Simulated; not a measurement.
# Tl2S (Carlinite): the cost of one run

Computed with an electronic-structure code (reference: DFT, HSE06, plane waves, PAW, unless a step's input says otherwise).

A COD entry behind a cell of this session may itself be a prediction, so a difference from it is no test against experiment.

1 further run of the same task is left out (it didn't finish).

## 1. Starting point

Symmetry: P-3m1, No. 164, trigonal system. Conventional cell: a = 4.170 Å, b = 4.170 Å, c = 5.958 Å, α = 90.00°, β = 90.00°, γ = 120.00°. Around Tl (site symmetry 3m) lie 3 S at 2.91 Å. Around S (site symmetry -3m) lie 6 Tl at 2.91 Å.

Structure file:

```xyz
3
Lattice="4.1699 0.0000 0.0000 -2.0850 3.6113 0.0000 0.0000 0.0000 5.9582" Properties=species:S:1:pos:R:3 pbc="T T T"
Tl    0.0000    2.4075    4.3180
Tl    2.0850    1.2038    1.6402
S     0.0000    0.0000    0.0000
```

## 2. The reference run

input.yaml reads:

```yaml
crystal:
  lattice:
    - [4.1699394604, 0.0, 0.0]
    - [-2.0849697302, 3.6112735049, 0.0]
    - [0.0, 0.0, 5.9581804604]
  atoms:
    - { symbol: Tl, position: [0.3333333333, 0.6666666667, 0.7247195904] }
    - { symbol: Tl, position: [0.6666666667, 0.3333333333, 0.2752804096] }
    - { symbol: S, position: [0.0, 0.0, 0.0] }
kpoints:
  mp_grid: { grid: [6, 6, 2] }
hamiltonian:
  xc: hse06
scf:
  occupations: { method: fermi_dirac, width: 0.02 }
  n_extra_bands: 4
output:
  forces: true
  stress: true
  eigenvalues: true
```

Launch:

```sh
$ dft run input.yaml --threads 4 --pin off --max-ram 3686MiB --backend cpu --events-out ev --progress --plain --runs-dir out
```

**Question.** How long does this run take on 4 threads of Arm Neoverse N1, shared host, and how much memory does it need?

About 26 s, with a peak of 1.3 GiB.
